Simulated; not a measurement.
CH₃AlO₂, SMILES O=[CH][AlH][OH], a rigid scan of one bond angle

Computed with an electronic-structure code, Python API.

Notebook, run cell by cell (the value of a cell's last expression is shown):

```python
import dft
from ase import Atoms
```

```python
BASIS = 'cc-pVDZ'
FUNCTIONAL = 'b3lyp'
DISPERSION = 'd3bj'
FMAX = 0.02

atoms = Atoms(['O', 'C', 'Al', 'O', 'H', 'H', 'H'], positions=[
    [-1.1454, -1.9817, 0.7109],
    [-0.7241, -1.1899, -0.1389],
    [0.4015, 0.3058, 0.4045],
    [1.218, 1.4435, -0.8454],
    [-0.9338, -1.3497, -1.2071],
    [0.7496, 0.5512, 1.9652],
    [0.4955, 2.1528, -0.9349],
])
```

```python
# relax first, so that the scan starts from a minimum
first = (
    dft.Crystal.molecule_from_ase(atoms).calculation()
    .basis(gaussian=BASIS)
    .functional(FUNCTIONAL, dispersion=DISPERSION)
    .relax(force_tolerance=FMAX, max_steps=80)
)
atoms.positions = first.run(threads=1).report['positions_ang']

rows = []
for angle in [90, 100, 110, 120, 135, 150, 165, 179]:
    bent = atoms.copy()
    bent.set_angle(2, 3, 6, angle, indices=[6])
    base = (
        dft.Crystal.molecule_from_ase(bent).calculation()
        .basis(gaussian=BASIS)
        .functional(FUNCTIONAL, dispersion=DISPERSION)
    )
    rows.append((angle, base.run(threads=1).report['free_energy_ev']))
floor = min(e for _, e in rows)
for angle, e in rows:
    print(f'angle Al2-O3-H6 = {angle:3d} deg   {1000 * (e - floor):9.1f} meV')
```

    angle Al2-O3-H6 =  90 deg       325.0 meV
    angle Al2-O3-H6 = 100 deg       139.8 meV
    angle Al2-O3-H6 = 110 deg        38.3 meV
    angle Al2-O3-H6 = 120 deg         0.0 meV
    angle Al2-O3-H6 = 135 deg        22.5 meV
    angle Al2-O3-H6 = 150 deg        92.8 meV
    angle Al2-O3-H6 = 165 deg       163.5 meV
    angle Al2-O3-H6 = 179 deg       199.4 meV

What to keep in mind:
- The scan is rigid, and the energies are electronic, in a modest basis. The zero is the lowest point of the grid, which needn't be the minimum.
- b3lyp holds the VWN-RPA fit, as in Gaussian; the form of ORCA and Turbomole is b3lyp5.
- Finished in 44 s on 1 thread of Arm Neoverse V2, with other jobs on the host, peak memory 0.22 GiB.

(Lines on the test bed's own set-up are left out of the output.)
